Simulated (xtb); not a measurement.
**GFN2-xTB (ALPB ch2cl2, surface grid extreme) run of C2H3BFN (SMILES FB1CC=N1)**

Aim: a structure relaxation of C2H3BFN. 

The calculation is run with xtb 6.7.1.

### Step 1. The system as given

The species is C2H3BFN (8 atoms), meant as a singlet with charge 0. As SMILES, `FB1CC=N1`. Geometry: optimised at GFN2-xTB. The run starts from this shape.

Bond lengths: F1–B2 1.311 Å, B2–C3 1.604 Å, C3–C4 1.501 Å, B2–N5 1.474 Å, C4–N5 1.288 Å, C3–H6 1.089 Å, C3–H7 1.086 Å, C4–H8 1.081 Å. Some angles: F1–B2–C3 133.0°, F1–B2–N5 128.8°, C3–B2–N5 92.2°, B2–C3–C4 73.6°, C3–C4–N5 105.2°, B2–N5–C4 84.4°, B2–C3–H6 123.8°, B2–C3–H7 116.6°, C4–C3–H6 118.3°, C4–C3–H7 110.8°.

### Step 2. A structure relaxation at GFN2-xTB (ALPB ch2cl2, surface grid extreme)

xcontrol

```
$gbsa
   gbsagrid=extreme
$end
```

struc.xyz

```xyz
8
C2H3BFN
F     -1.164222     1.696368    -1.032096
B     -0.818637     0.658329    -0.309719
C      0.499502     0.300188     0.530439
C      0.087520    -0.960686    -0.171309
N     -1.134304    -0.764955    -0.528787
H      1.484636     0.711211     0.316002
H      0.378392     0.201151     1.604855
H      0.667112    -1.841617    -0.409406
```

On the command line:

```console
$ xtb struc.xyz --input xcontrol --opt --alpb ch2cl2 > struc.out 2> xtb.err
```

What it wrote:

```text
* xtb version 6.7.1
[...]
      * Solvation model:               ALPB
        Solvent                        ch2cl2
[...]
        Solvent mass                       8.4930E+01 g/mol
[...]
          :  # basis functions                  23          :
[...]
          :  # electrons                        26          :
[...]
          :  Hamiltonian                  GFN2-xTB          :
[...]
          :  net charge                          0          :
          :  unpaired electrons                  0          :
[...]
   *** convergence criteria satisfied after 12 iterations ***
[...]
   *** GEOMETRY OPTIMIZATION CONVERGED AFTER 4 ITERATIONS ***
[...]
   *** convergence criteria satisfied after 3 iterations ***
[...]
         ::                     SUMMARY                     ::
         :::::::::::::::::::::::::::::::::::::::::::::::::::::
         :: total energy             -14.680614427998 Eh    ::
         :: total w/o Gsasa/hb       -14.675489665091 Eh    ::
         :: gradient norm              0.000773178081 Eh/a0 ::
         :: HOMO-LUMO gap              2.912672238709 eV    ::
         ::.................................................::
         :: SCC energy               -14.824573568928 Eh    ::
         :: -> isotropic ES            0.054753405254 Eh    ::
         :: -> anisotropic ES          0.002092910121 Eh    ::
         :: -> anisotropic XC          0.008861021523 Eh    ::
         :: -> dispersion             -0.003284190704 Eh    ::
         :: -> Gsolv                  -0.007582184638 Eh    ::
         ::    -> Gelec               -0.002457421731 Eh    ::
         ::    -> Gsasa               -0.009273460268 Eh    ::
         ::    -> Ghb                  0.000000000000 Eh    ::
         ::    -> Gshift               0.004148697361 Eh    ::
[...]
        13        2.0000           -0.3855644             -10.4917 (HOMO)
        14                         -0.2785256              -7.5791 (LUMO)
[...]
     #   Z          covCN         q      C6AA      α(0)
     1   9 F        0.722    -0.265    11.936     4.080
     2   5 B        3.193     0.456    14.972     6.453
     3   6 C        3.784    -0.163    23.689     6.933
     4   6 C        3.550     0.105    19.766     6.499
     5   7 N        1.809    -0.338    29.611     8.062
     6   1 H        0.925     0.057     2.238     2.340
     7   1 H        0.925     0.080     1.982     2.201
     8   1 H        0.926     0.068     2.106     2.269
[...]
     #   Z sym  total        # sym  WBO       # sym  WBO       # sym  WBO
 ---------------------------------------------------------------------------
     1   9 F    1.176 --     2 B    1.073
     2   5 B    3.283 --     1 F    1.073     5 N    1.053     3 C    0.952
                             4 C    0.171
     3   6 C    3.967 --     4 C    1.017     6 H    0.966     2 B    0.952
                             7 H    0.940
     4   6 C    3.931 --     5 N    1.758     3 C    1.017     8 H    0.949
                             2 B    0.171
     5   7 N    2.971 --     4 C    1.758     2 B    1.053
     6   1 H    0.997 --     3 C    0.966
     7   1 H    0.994 --     3 C    0.940
     8   1 H    0.995 --     4 C    0.949
 ---------------------------------------------------------------------------
[...]
molecular dipole:
                 x           y           z       tot (Debye)
 q only:        0.771      -0.205       0.617
   full:        1.162      -0.158       0.669       3.432
molecular quadrupole (traceless):
[...]
          | TOTAL ENERGY              -14.680614427998 Eh   |
          | GRADIENT NORM               0.000773178081 Eh/α |
          | HOMO-LUMO GAP               2.912672238709 eV   |
           -------------------------------------------------
[...]
```

Standard error:

```text
normal termination of xtb
```

Run time: 0.094 s. Hardware: 1 thread of Intel Xeon at 2.70GHz, shared host.

The path in brief:

```
step  energy from the first frame kept (eV)
   0                                 0.0000
   1                                -0.0008
   2                                -0.0011
   3                                -0.0012
```

After the run. Bond lengths: F1–B2 1.318 Å, B2–C3 1.601 Å, C3–C4 1.500 Å, B2–N5 1.475 Å, C4–N5 1.291 Å, C3–H6 1.089 Å, C3–H7 1.086 Å, C4–H8 1.081 Å. Some angles: F1–B2–C3 133.3°, F1–B2–N5 128.1°, C3–B2–N5 92.4°, B2–C3–C4 73.5°, C3–C4–N5 105.3°, B2–N5–C4 84.1°, B2–C3–H6 123.8°, B2–C3–H7 116.5°, C4–C3–H6 118.2°, C4–C3–H7 110.8°.

### Step 3. What came out

Level: GFN2-xTB (ALPB ch2cl2, surface grid extreme).

```
                      quantity         value
       total energy at the end  -14.68061 Eh
                 dipole moment        3.43 D
                   HOMO energy     -10.49 eV
                   LUMO energy      -7.58 eV
                 HOMO–LUMO gap       2.91 eV
             dispersion energy  -8.62 kJ/mol
    solvent term in the energy  -19.9 kJ/mol
mean polarisability (D4 model)    38.8 bohr³
```

**Reading.** At the final geometry: Bond lengths: F1–B2 1.318 Å, B2–C3 1.601 Å, C3–C4 1.500 Å, B2–N5 1.475 Å, C4–N5 1.291 Å, C3–H6 1.089 Å, C3–H7 1.086 Å, C4–H8 1.081 Å. Some angles: F1–B2–C3 133.3°, F1–B2–N5 128.1°, C3–B2–N5 92.4°, B2–C3–C4 73.5°, C3–C4–N5 105.3°, B2–N5–C4 84.1°, B2–C3–H6 123.8°, B2–C3–H7 116.5°, C4–C3–H6 118.2°, C4–C3–H7 110.8°. The optimisation took 4 steps and changed the energy by -0.001 eV. Mulliken charges run from -0.34 on N5 to +0.46 on B2.
